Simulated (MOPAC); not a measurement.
# GaH2SO (SMILES [OH][Ga][SH]), step by step

Wanted: an energy scan (PM7), then a transition-state search (PM7), then a calculation of the kind “ts check”, then the intrinsic reaction coordinate (PM7) of GaH2SO. 

The results are computed with MOPAC 23.2.5.

10 further runs of the same task are left out: 5 that didn't finish, 5 set aside as unsound or not needed.

## Step 1: The molecule

The species is GaH2SO (5 atoms), meant as a doublet with charge 0. SMILES: `[OH][Ga][SH]`. The shape comes from GFN2-xTB, which is rough for such elements, and wasn't checked as a minimum. This is one conformer, not always the lowest.

Bond lengths: O1–Ga2 1.738 Å, Ga2–S3 2.395 Å, O1–H4 0.952 Å, S3–H5 1.326 Å. Angles: O1–Ga2–S3 108.1°, Ga2–O1–H4 161.3°, Ga2–S3–H5 88.9°.

## Step 2: An energy scan at PM7 (scan count 19, scan kind torsion, scan relaxed yes, scan start -176.96) (run 1)

Contents of job.mop:

```
PM7 STEP=20 GNORM=1 POINT=19 UHF DOUBLET AUX(PRECISION=6) THREADS=1
GaH2OS charge 0

O     0.000000  0    0.000000  0    0.000000  0   0   0   0
Ga    1.738116  1    0.000000  0    0.000000  0   1   0   0
S     2.395306  1  108.077460  1    0.000000  0   2   1   0
H     0.952472  1  161.266500  1 -176.960000 -1   1   2   3
H     1.325530  1   88.889130  1   -2.253780  1   3   2   1
```

Command:

```console
$ mopac job.mop
```

job.out:

```text
MOPAC v23.2.5
PM7 CALCULATION RESULTS
[...]
 *  GNORM      - EXIT WHEN GRADIENT NORM DROPS BELOW 1.000
[...]
          CARTESIAN COORDINATES
    NO.       ATOM           X           Y           Z
     1         O          0.0000      0.0000      0.0000
     2        Ga          1.7381      0.0000      0.0000
     3         S          2.4814      2.2771      0.0000
     4         H         -0.9020     -0.3055      0.0162
     5         H          1.2145      2.6636     -0.0521
           Empirical Formula: H2 O Ga S  =     5 atoms
      MOLECULAR POINT GROUP   :   Cs
[...]
 CYCLE:     1 TIME:   0.004 TIME LEFT:  2.00D  GRAD.:    39.953 HEAT: -34.59386
[...]
 CYCLE:     2 TIME:   0.004 TIME LEFT:  2.00D  GRAD.:     0.936 HEAT: -37.72535
[...]
 * JOB ENDED NORMALLY *
[...]
```

Wall time 0.26 s (1 thread of Arm Neoverse N1, shared host).

## Step 3: A saddle-point search at PM7 (run 2)

Contents of job.mop:

```
CYCLES=150 DOUBLET GNORM=0.1 UHF TS PM7 AUX(PRECISION=6) T=10M THREADS=1
GaH2OS, PM7

O      0.000000 1     0.000000 1     0.000000 1
Ga     1.767250 1     0.000000 1     0.000000 1
S      3.224320 1     1.870900 1     0.000000 1
H     -0.762270 1     0.477460 1    -0.025360 1
H      2.393440 1     2.910090 1    -0.144360 1
```

Command:

```console
$ mopac job.mop
```

job.out:

```text
MOPAC v23.2.5
PM7 CALCULATION RESULTS
[...]
 *  GNORM      - EXIT WHEN GRADIENT NORM DROPS BELOW 0.100
[...]
           Empirical Formula: H2 O Ga S  =     5 atoms
      MOLECULAR POINT GROUP   :   C1
[...]
 CYCLE:     1 TIME:   0.047 TIME LEFT: 10.00M  GRAD.:     1.389 HEAT: -36.58254
[...]
 CYCLE:    14 TIME:   0.000 TIME LEFT: 10.00M  GRAD.:     2.670 HEAT: -36.94479
[...]
     SCF FIELD WAS ACHIEVED
[...]
          FINAL HEAT OF FORMATION =        -36.58254 KCAL/MOL =    -153.06133 KJ/MOL
          COSMO AREA              =        105.83 SQUARE ANGSTROMS
          COSMO VOLUME            =         89.16 CUBIC ANGSTROMS
          GRADIENT NORM           =          1.38923          =       0.62128 PER ATOM
          IONIZATION POTENTIAL    =          8.548226 EV
          ALPHA SOMO LUMO (EV)    =         -8.548 -0.864
          BETA  SOMO LUMO (EV)    =         -9.321 -1.816
          NO. OF ALPHA ELECTRONS  =          9
          NO. OF BETA  ELECTRONS  =          8
          MOLECULAR WEIGHT        =        119.8102         POINT GROUP:  C1
[...]
                             CARTESIAN COORDINATES
   1    O        0.000000000     0.000000000     0.000000000
   2   Ga        1.767250000     0.000000000     0.000000000
   3    S        3.224320000     1.870900000     0.000000000
   4    H       -0.762270000     0.477460000    -0.025360000
   5    H        2.393440000     2.910090000    -0.144360000
           Empirical Formula: H2 O Ga S  =     5 atoms
      MOLECULAR POINT GROUP   :   C1
[...]
              NET ATOMIC CHARGES AND DIPOLE CONTRIBUTIONS
  ATOM NO.   TYPE          CHARGE      No. of ELECS.   s-Pop       p-Pop       d-Pop
    1          O          -0.927784        6.9278     1.70426     5.22352
    2         Ga           0.774284        2.2257     1.56357     0.66214
    3          S          -0.400859        6.4009     1.91531     4.36884     0.11671
    4          H           0.383908        0.6161     0.61609
    5          H           0.170451        0.8295     0.82955
 DIPOLE           X         Y         Z       TOTAL
 POINT-CHG.     0.918    -0.339    -0.165     0.993
 HYBRID        -2.083     0.664    -0.018     2.186
 SUM           -1.165     0.324    -0.183     1.223
[...]
                    (S**2)  =    0.769574
[...]
 * JOB ENDED NORMALLY *
[...]
```

Run time: 0.23 s. Hardware: 1 thread of Arm Neoverse N1, shared host.

The path in brief:

```csv
step,energy from the first frame kept (eV),largest force (eV/Å)
0,0.0000,0.0417
1,-0.0028,0.1852
2,-0.0041,0.3681
3,-0.0054,0.2401
4,-0.0063,0.0681
5,-0.0073,0.1067
6,-0.0078,0.0678
7,-0.0085,0.1385
8,-0.0100,0.3761
9,-0.0101,0.1931
10,-0.0127,0.2513
11,-0.0143,0.2900
12,-0.0144,0.4249
13,-0.0158,0.2329
14,-0.0157,0.1055
15,-0.0156,0.0827
16,-0.0157,0.0857
17,-0.0157,0.0864
18,-0.0157,0.0885
19,-0.0157,0.0913
```

## Step 4: A calculation of the kind “ts check” at PM7 (run 3)

Contents of calc.mop:

```
PM7 FORCETS DOUBLET UHF THREADS=1 AUX(PRECISION=6)
GaH2OS

O 0.000000 1 0.000000 1 0.000000 1
Ga 1.767250 1 0.000000 1 0.000000 1
S 3.224320 1 1.870900 1 0.000000 1
H -0.762270 1 0.477460 1 -0.025360 1
H 2.393440 1 2.910090 1 -0.144360 1
```

Command:

```console
$ mopac calc.mop
```

calc.out:

```text
MOPAC v23.2.5
PM7 CALCULATION RESULTS
[...]
          CARTESIAN COORDINATES
    NO.       ATOM           X           Y           Z
     1         O          0.0000      0.0000      0.0000
     2        Ga          1.7673      0.0000      0.0000
     3         S          3.2243      1.8709      0.0000
     4         H         -0.7623      0.4775     -0.0254
     5         H          2.3934      2.9101     -0.1444
           Empirical Formula: H2 O Ga S  =     5 atoms
      MOLECULAR POINT GROUP   :   C1
[...]
 DIPOLE           X         Y         Z       TOTAL
 POINT-CHG.     0.918    -0.339    -0.165     0.993
 HYBRID        -2.083     0.664    -0.018     2.186
 SUM           -1.165     0.324    -0.183     1.223
          GRADIENT NORM =   1.37508
[...]
         ENERGY IS NOT MEANINGFULL. ZERO POINT ENERGY PRINTED
[...]
 * JOB ENDED NORMALLY *
[...]
```

Run time: 0.18 s. Hardware: 1 thread of Arm Neoverse N1, shared host.

## Step 5: A reaction path at PM7 (path step 0.15 angstrom) (run 4)

Contents of calc.mop:

```
PM7 DOUBLET IRC=1* CYCLES=60 X-PRIORITY=0.15 UHF AUX(PRECISION=6) THREADS=1
GaH2OS
[OH][Ga][SH]
O      0.000000 1     0.000000 1     0.000000 1
Ga     1.767250 1     0.000000 1     0.000000 1
S      3.224320 1     1.870900 1     0.000000 1
H     -0.762270 1     0.477460 1    -0.025360 1
H      2.393440 1     2.910090 1    -0.144360 1
```

Command:

```console
$ mopac calc.mop
```

calc.out:

```text
MOPAC v23.2.5
PM7 CALCULATION RESULTS
[...]
          CARTESIAN COORDINATES
    NO.       ATOM           X           Y           Z
     1         O          0.0000      0.0000      0.0000
     2        Ga          1.7673      0.0000      0.0000
     3         S          3.2243      1.8709      0.0000
     4         H         -0.7623      0.4775     -0.0254
     5         H          2.3934      2.9101     -0.1444
           Empirical Formula: H2 O Ga S  =     5 atoms
      MOLECULAR POINT GROUP   :   C1
[...]
 DIPOLE           X         Y         Z       TOTAL
 POINT-CHG.     0.918    -0.339    -0.165     0.993
 HYBRID        -2.083     0.664    -0.018     2.186
 SUM           -1.165     0.324    -0.183     1.223
          GRADIENT NORM =   1.38676
[...]
     POINT   POTENTIAL  +  ENERGY LOST   =   TOTAL      ERROR    REF%   MOVEMENT
       1     -36.58253      0.00000        -36.58253   0.00000     1   %  0.0000
[...]
     POINT   POTENTIAL  +  ENERGY LOST   =   TOTAL      ERROR    REF%   MOVEMENT
       1     -36.58254      0.00000        -36.58254   0.00000     1   %  0.0000
[...]
 * JOB ENDED NORMALLY *
[...]
```

Run time: 6 s. Hardware: 1 thread of Arm Neoverse N1, shared host.

The path in brief:

```csv
step,energy from the first frame kept (eV)
0,0.0000
1,0.0009
2,0.0034
3,0.0104
4,0.0198
5,0.0297
6,0.0385
7,0.0441
8,0.0480
9,0.0516
10,0.0481
11,0.0445
12,0.0389
13,0.0309
14,0.0210
15,0.0111
16,0.0035
17,0.0005
```

## Step 6: Results

```
                              quantity           value
         run 1, PM7: heat of formation  -37.7 kcal/mol
             run 2, PM7: dipole moment          1.22 D
run 2, PM7: HOMO energy (over α and β)        -8.55 eV
run 2, PM7: LUMO energy (over α and β)        -1.82 eV
         run 2, PM7: heat of formation  -36.6 kcal/mol
                      run 2, PM7: ⟨S²⟩           0.770
```

**Reading.** The optimisation (run 2, PM7) stopped short of its gradient threshold.
